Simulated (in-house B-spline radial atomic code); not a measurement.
# Pm⁴⁺: excited configurations

Wanted: excitation energies of Pm⁴⁺ as differences of total energies (ΔSCF).

Method: scalar-relativistic (spin-free one-electron X2C) LDA (Slater, VWN5), spin-polarised, spherical fractional occupations, Fermi nucleus, basis-set limit. Code: in-house B-spline radial atomic code version 1.

## (1) What is computed

- element: promethium (Z = 61)
- charge: +4
- electrons: 57
- configuration: [Xe] 4f3
- Hamiltonian: scalar-relativistic (X2C)
- nucleus: Fermi, rms radius 4.962 fm

The outer shells:

[Xe] 4f3
```
[Xe] core
4f [↑ ][↑ ][↑ ][  ][  ][  ][  ]
```

Where spins are not typed, each open shell is filled with up spins first.

Settings, as recorded:

```ini
Z = 61
electrons = 57.0
configuration = [Xe] 4f3
hamiltonian = x2c
method = lda,vwn
spin_polarised = True
nucleus = fermi
rms_radius = 4.961999461404065
mass_number = 145
atomic_mass = 144.912755748
speed_of_light = 137.035999084
```

From the earlier run of the reference: total energy -10009.076635 hartree. Levels, eight at most:

```csv
orbital,occupation,energy (eV),<r> (bohr)
4p down,3,-286.96,0.6244
4d up,5,-175.16,0.6802
4d down,5,-172.59,0.6809
5s up,1,-85.790,1.365
5s down,1,-84.471,1.374
5p up,3,-64.426,1.542
5p down,3,-63.407,1.556
4f up,3,-52.281,0.8659
```

## (2) [Kr] 4d10 4f3 5s2 5p5 6d1

Settings: those of step 1 with these lines changed.

```diff
@@ -2,3 +2,3 @@
 electrons = 57.0
-configuration = [Xe] 4f3
+configuration = [Kr] 4d10 4f3 5s2 5p5 6d1
 hamiltonian = x2c
```

Main fields of the result record, rounded:

```text
{
  "status": "converged",
  "scf [iteration, energy, orbital gradient]": [
    [1, -9986.7141846, 0.638],
    [2, -9996.38240019, 0.786],
    [3, -10006.8894902, 0.143],
    [4, -10007.2969237, 0.0399],
    [5, -10007.3229679, 0.0128],
    [6, -10007.325747, 0.00539],
    [7, -10007.3262093, 0.00037],
    [8, -10007.3262124, 1.56e-05],
    [9, -10007.3262124, 1.4e-06],
    [10, -10007.3262124, 2.73e-08]
  ],
  "energy [hartree]": {"total": -10007.3262124, "kinetic": 10822.004424, "nuclear": -24376.7920365, "coulomb": 3769.26195787, "xc": -221.800557799},
  "orbitals [hartree, bohr; first row names the columns]": [
    ["name", "occ", "eps", "<r>"],
    ["1s up", 1.0, -1650.9123, 0.022513],
    ["1s down", 1.0, -1650.909, 0.022513],
    ["2s up", 1.0, -270.35614, 0.098414],
    ["2s down", 1.0, -270.35221, 0.098413],
    ["2p up", 3.0, -242.17743, 0.086745],
    ["2p down", 3.0, -242.17322, 0.086744],
    ["3s up", 1.0, -60.788929, 0.26061],
    ["3s down", 1.0, -60.743831, 0.2605],
    ["3p up", 3.0, -51.901674, 0.25865],
    ["3p down", 3.0, -51.856789, 0.25852],
    ["3d up", 5.0, -39.493903, 0.23649],
    ["3d down", 5.0, -39.457894, 0.23632],
    ["4s up", 1.0, -13.904737, 0.59113],
    ["4s down", 1.0, -13.799757, 0.59107],
    ["4p up", 3.0, -10.962371, 0.62417],
    ["4p down", 3.0, -10.857721, 0.62412],
    ["4d up", 5.0, -6.7559325, 0.67976],
    ["4d down", 5.0, -6.6515425, 0.67981],
    ["4f up", 3.0, -2.2316073, 0.85389],
    ["5s up", 1.0, -3.4356149, 1.3491],
    ["5s down", 1.0, -3.3515091, 1.3572],
    ["5p up", 3.0, -2.6312449, 1.5121],
    ["5p down", 2.0, -2.5572031, 1.5254],
    ["6d up", 1.0, -0.74643164, 4.1384]
  ],
  "sum_r [bohr^k]": {"-1": 409.5003, "1": 33.91718, "2": 48.92973},
  "energy_minus_base [hartree]": 1.7504222
}
```

It took 0.19 s on 1 thread, shared host.

energy_minus_base is the energy less that of the reference run.

## (3) Run with [Xe] 4f2 6p1

Settings: those of step 2 with these lines changed.

```diff
@@ -2,3 +2,3 @@
 electrons = 57.0
-configuration = [Kr] 4d10 4f3 5s2 5p5 6d1
+configuration = [Xe] 4f2 6p1
 hamiltonian = x2c
```

From the record:

```text
{
  "status": "converged",
  "scf [iteration, energy, orbital gradient]": [
    [1, -9989.25712808, 0.619],
    [2, -9998.90231507, 0.61],
    [3, -10007.5295548, 0.13],
    [4, -10007.8966633, 0.0363],
    [5, -10007.9147615, 0.0126],
    [6, -10007.918241, 0.00475],
    [7, -10007.9186834, 0.000191],
    [8, -10007.9186838, 1.63e-05],
    [9, -10007.9186838, 6.58e-07],
    [10, -10007.9186838, 1.37e-08]
  ],
  "energy [hartree]": {"total": -10007.9186838, "kinetic": 10823.0483907, "nuclear": -24368.1126317, "coulomb": 3758.56005074, "xc": -221.414493563},
  "orbitals [hartree, bohr; first row names the columns]": [
    ["name", "occ", "eps", "<r>"],
    ["1s up", 1.0, -1651.0636, 0.022513],
    ["1s down", 1.0, -1651.0629, 0.022513],
    ["2s up", 1.0, -270.55934, 0.098421],
    ["2s down", 1.0, -270.55785, 0.09842],
    ["2p up", 3.0, -242.37302, 0.086753],
    ["2p down", 3.0, -242.37166, 0.086752],
    ["3s up", 1.0, -61.043859, 0.26062],
    ["3s down", 1.0, -61.013076, 0.26055],
    ["3p up", 3.0, -52.154992, 0.25867],
    ["3p down", 3.0, -52.124505, 0.25858],
    ["3d up", 5.0, -39.744052, 0.23652],
    ["3d down", 5.0, -39.719928, 0.2364],
    ["4s up", 1.0, -14.104814, 0.58948],
    ["4s down", 1.0, -14.034034, 0.58951],
    ["4p up", 3.0, -11.151754, 0.62168],
    ["4p down", 3.0, -11.08167, 0.62179],
    ["4d up", 5.0, -6.9279913, 0.67438],
    ["4d down", 5.0, -6.859374, 0.67486],
    ["5s up", 1.0, -3.4447969, 1.3349],
    ["5s down", 1.0, -3.4083598, 1.3397],
    ["5p up", 3.0, -2.6249441, 1.4969],
    ["5p down", 3.0, -2.5945448, 1.5015],
    ["4f up", 2.0, -2.3660623, 0.82221],
    ["6p up", 1.0, -1.0398738, 3.2352]
  ],
  "sum_r [bohr^k]": {"-1": 409.3584, "1": 33.40483, "2": 42.45873},
  "energy_minus_base [hartree]": 1.1579508
}
```

Wall time 0.19 s (1 thread, shared host).

## (4) Configuration [Kr] 4d9 4f4 5s2 5p6

Settings: those of step 3 with these lines changed.

```diff
@@ -2,3 +2,3 @@
 electrons = 57.0
-configuration = [Xe] 4f2 6p1
+configuration = [Kr] 4d9 4f4 5s2 5p6
 hamiltonian = x2c
```

From the record:

```text
{
  "status": "converged",
  "scf [iteration, energy, orbital gradient]": [
    [1, -9979.19692885, 0.683],
    [2, -9989.85261263, 0.776],
    [3, -10004.0536664, 0.171],
    [4, -10004.6379444, 0.0501],
    [5, -10004.6762909, 0.0151],
    [6, -10004.6806481, 0.00499],
    [7, -10004.6811658, 0.000573],
    [8, -10004.6811736, 2.53e-05],
    [9, -10004.6811737, 1.88e-06],
    [10, -10004.6811737, 5.48e-08]
  ],
  "energy [hartree]": {"total": -10004.6811737, "kinetic": 10819.3872283, "nuclear": -24383.0367702, "coulomb": 3781.02421773, "xc": -222.055849457},
  "orbitals [hartree, bohr; first row names the columns]": [
    ["name", "occ", "eps", "<r>"],
    ["1s up", 1.0, -1650.8147, 0.022513],
    ["1s down", 1.0, -1650.814, 0.022513],
    ["2s up", 1.0, -270.2605, 0.098406],
    ["2s down", 1.0, -270.23961, 0.098403],
    ["2p up", 3.0, -242.08506, 0.086738],
    ["2p down", 3.0, -242.06824, 0.086734],
    ["3s up", 1.0, -60.59187, 0.26055],
    ["3s down", 1.0, -60.523154, 0.26038],
    ["3p up", 3.0, -51.706673, 0.25857],
    ["3p down", 3.0, -51.637831, 0.25837],
    ["3d up", 5.0, -39.313895, 0.23634],
    ["3d down", 5.0, -39.252839, 0.23611],
    ["4s up", 1.0, -13.691138, 0.59054],
    ["4s down", 1.0, -13.512716, 0.59069],
    ["4p up", 3.0, -10.745677, 0.62324],
    ["4p down", 3.0, -10.569394, 0.62371],
    ["4d up", 5.0, -6.5342886, 0.67782],
    ["4d down", 4.0, -6.3631674, 0.6796],
    ["4f up", 4.0, -1.9941322, 0.85154],
    ["5s up", 1.0, -3.1791452, 1.3582],
    ["5s down", 1.0, -3.1053959, 1.3735],
    ["5p up", 3.0, -2.3869292, 1.5336],
    ["5p down", 3.0, -2.3310352, 1.5546]
  ],
  "sum_r [bohr^k]": {"-1": 409.6029, "1": 31.62801, "2": 33.45591},
  "energy_minus_base [hartree]": 4.39546096
}
```

Run time: 0.18 s. Hardware: 1 thread, shared host.

## (5) [Kr] 4d9 4f3 5s2 5p6 6f1

Settings: those of step 4 with these lines changed.

```diff
@@ -2,3 +2,3 @@
 electrons = 57.0
-configuration = [Kr] 4d9 4f4 5s2 5p6
+configuration = [Kr] 4d9 4f3 5s2 5p6 6f1
 hamiltonian = x2c
```

From the record:

```text
{
  "status": "converged",
  "scf [iteration, energy, orbital gradient]": [
    [1, -9978.40297245, 0.683],
    [2, -9991.16706435, 0.695],
    [3, -10002.2677966, 0.163],
    [4, -10002.8054299, 0.0474],
    [5, -10002.8393365, 0.0163],
    [6, -10002.8437549, 0.0061],
    [7, -10002.8444944, 0.000425],
    [8, -10002.8444957, 3.7e-05],
    [9, -10002.8444957, 4.98e-06],
    [10, -10002.8444957, 7.06e-07],
    [11, -10002.8444957, 1.9e-08]
  ],
  "energy [hartree]": {"total": -10002.8444957, "kinetic": 10817.9169246, "nuclear": -24345.0983694, "coulomb": 3745.49692255, "xc": -221.159973395},
  "orbitals [hartree, bohr; first row names the columns]": [
    ["name", "occ", "eps", "<r>"],
    ["1s up", 1.0, -1651.4455, 0.022513],
    ["1s down", 1.0, -1651.4448, 0.022513],
    ["2s up", 1.0, -270.92521, 0.098411],
    ["2s down", 1.0, -270.9043, 0.098409],
    ["2p up", 3.0, -242.74469, 0.086743],
    ["2p down", 3.0, -242.72781, 0.08674],
    ["3s up", 1.0, -61.294956, 0.26055],
    ["3s down", 1.0, -61.235828, 0.26041],
    ["3p up", 3.0, -52.408625, 0.25858],
    ["3p down", 3.0, -52.349257, 0.25841],
    ["3d up", 5.0, -40.013384, 0.23636],
    ["3d down", 5.0, -39.959658, 0.23616],
    ["4s up", 1.0, -14.335931, 0.58883],
    ["4s down", 1.0, -14.182536, 0.58903],
    ["4p up", 3.0, -11.37954, 0.62064],
    ["4p down", 3.0, -11.228425, 0.62115],
    ["4d up", 5.0, -7.1500796, 0.6721],
    ["4d down", 4.0, -7.0039264, 0.67373],
    ["4f up", 3.0, -2.5655013, 0.81073],
    ["5s up", 1.0, -3.5928577, 1.3267],
    ["5s down", 1.0, -3.5323635, 1.3371],
    ["5p up", 3.0, -2.7635534, 1.4828],
    ["5p down", 3.0, -2.7159383, 1.4961],
    ["6f up", 1.0, -0.48667706, 5.8622]
  ],
  "sum_r [bohr^k]": {"-1": 408.9817, "1": 36.05025, "2": 69.66027},
  "energy_minus_base [hartree]": 6.23213889
}
```

Wall time 0.21 s (1 thread, shared host).

## (6) Configuration [Kr] 4d9 4f3 5s2 5p6 5d1

Settings: those of step 5 with these lines changed.

```diff
@@ -2,3 +2,3 @@
 electrons = 57.0
-configuration = [Kr] 4d9 4f3 5s2 5p6 6f1
+configuration = [Kr] 4d9 4f3 5s2 5p6 5d1
 hamiltonian = x2c
```

From the record:

```text
{
  "status": "converged",
  "scf [iteration, energy, orbital gradient]": [
    [1, -9980.01258036, 0.684],
    [2, -9991.28583374, 0.723],
    [3, -10003.3760913, 0.154],
    [4, -10003.9229475, 0.0409],
    [5, -10003.9515616, 0.0159],
    [6, -10003.956671, 0.00589],
    [7, -10003.9574399, 0.000322],
    [8, -10003.9574414, 1.21e-05],
    [9, -10003.9574414, 9.16e-07],
    [10, -10003.9574414, 2.46e-08]
  ],
  "energy [hartree]": {"total": -10003.9574414, "kinetic": 10818.9557143, "nuclear": -24363.7743412, "coulomb": 3762.37547092, "xc": -221.514285359},
  "orbitals [hartree, bohr; first row names the columns]": [
    ["name", "occ", "eps", "<r>"],
    ["1s up", 1.0, -1651.1371, 0.022513],
    ["1s down", 1.0, -1651.1363, 0.022513],
    ["2s up", 1.0, -270.61481, 0.098412],
    ["2s down", 1.0, -270.59168, 0.098409],
    ["2p up", 3.0, -242.43391, 0.086744],
    ["2p down", 3.0, -242.41524, 0.08674],
    ["3s up", 1.0, -60.992328, 0.26056],
    ["3s down", 1.0, -60.932709, 0.26042],
    ["3p up", 3.0, -52.105922, 0.25859],
    ["3p down", 3.0, -52.045973, 0.25842],
    ["3d up", 5.0, -39.709591, 0.23637],
    ["3d down", 5.0, -39.654628, 0.23618],
    ["4s up", 1.0, -14.038812, 0.58889],
    ["4s down", 1.0, -13.883726, 0.58908],
    ["4p up", 3.0, -11.082762, 0.62076],
    ["4p down", 3.0, -10.929869, 0.62122],
    ["4d up", 5.0, -6.8541468, 0.67249],
    ["4d down", 4.0, -6.7056345, 0.67392],
    ["4f up", 3.0, -2.2753072, 0.81678],
    ["5s up", 1.0, -3.3268065, 1.3375],
    ["5s down", 1.0, -3.2505833, 1.3463],
    ["5p up", 3.0, -2.5111484, 1.5039],
    ["5p down", 3.0, -2.4455316, 1.516],
    ["5d up", 1.0, -1.4514885, 1.9364]
  ],
  "sum_r [bohr^k]": {"-1": 409.2877, "1": 32.28919, "2": 35.60169},
  "energy_minus_base [hartree]": 5.11919321
}
```

It took 0.24 s on 1 thread, shared host.

Radial density 4πr²n(r) and radial functions P(r) = rR(r):

```csv
r (bohr),4πr²n,4d down,4f up,5d up
0.00220,15.91,0.0001,0.0000,0.0000
0.00335,27.36,0.0002,0.0000,0.0001
0.00512,44.14,0.0007,0.0000,0.0002
0.00782,64.04,0.0021,0.0000,0.0008
0.0119,79.42,0.0065,0.0000,0.0023
0.0182,80.50,0.0197,0.0002,0.0070
0.0278,71.31,0.0558,0.0011,0.0199
0.0424,80.12,0.1448,0.0045,0.0517
0.0647,105.3,0.3286,0.0180,0.1170
0.0988,91.65,0.6046,0.0633,0.2137
0.151,82.00,0.7820,0.1893,0.2702
0.230,87.97,0.4465,0.4530,0.1348
0.351,40.09,-0.5290,0.8333,-0.2189
0.536,41.68,-1.3190,1.1053,-0.4030
0.818,22.25,-1.0805,1.0087,-0.0028
1.25,10.74,-0.3898,0.6138,0.6356
1.91,4.383,-0.0543,0.2306,0.7927
2.91,0.4118,-0.0021,0.0446,0.4173
4.44,0.007898,0.0000,0.0030,0.0816
6.78,1.534e-05,0.0000,0.0000,0.0039
```

Clear maxima of the radial density (full grid of the record): 0.015, 0.065, 0.19, 0.54 bohr.

## (7) All configurations in order

| net move | configuration | 2|M_S|+1 | energy above the reference (eV) | largest <r> (bohr) |
| --- | --- | --- | --- | --- |
| 4f → 6p | [Xe] 4f2 6p1 | 4 | 31.509 | 3.24 |
| 5p → 6d | [Kr] 4d10 4f3 5s2 5p5 6d1 | 6 | 47.631 | 4.14 |
| 4d → 4f | [Kr] 4d9 4f4 5s2 5p6 | 6 | 119.61 | 1.55 |
| 4d → 5d | [Kr] 4d9 4f3 5s2 5p6 5d1 | 6 | 139.30 | 1.94 |
| 4d → 6f | [Kr] 4d9 4f3 5s2 5p6 6f1 | 6 | 169.59 | 5.86 |

**Reading.** At the bottom stands 4f → 6p (31.509 eV), at the top 4d → 6f (169.59 eV). 3 of them lie more than 60 % above minus the reference's highest level (52.281 eV), in the range where a state can decay by emitting an electron. The reference has 2|M_S|+1 = 4; 4 of the configurations differ from it in spin. These are spherical averages at the typed spins, not spectroscopic levels.
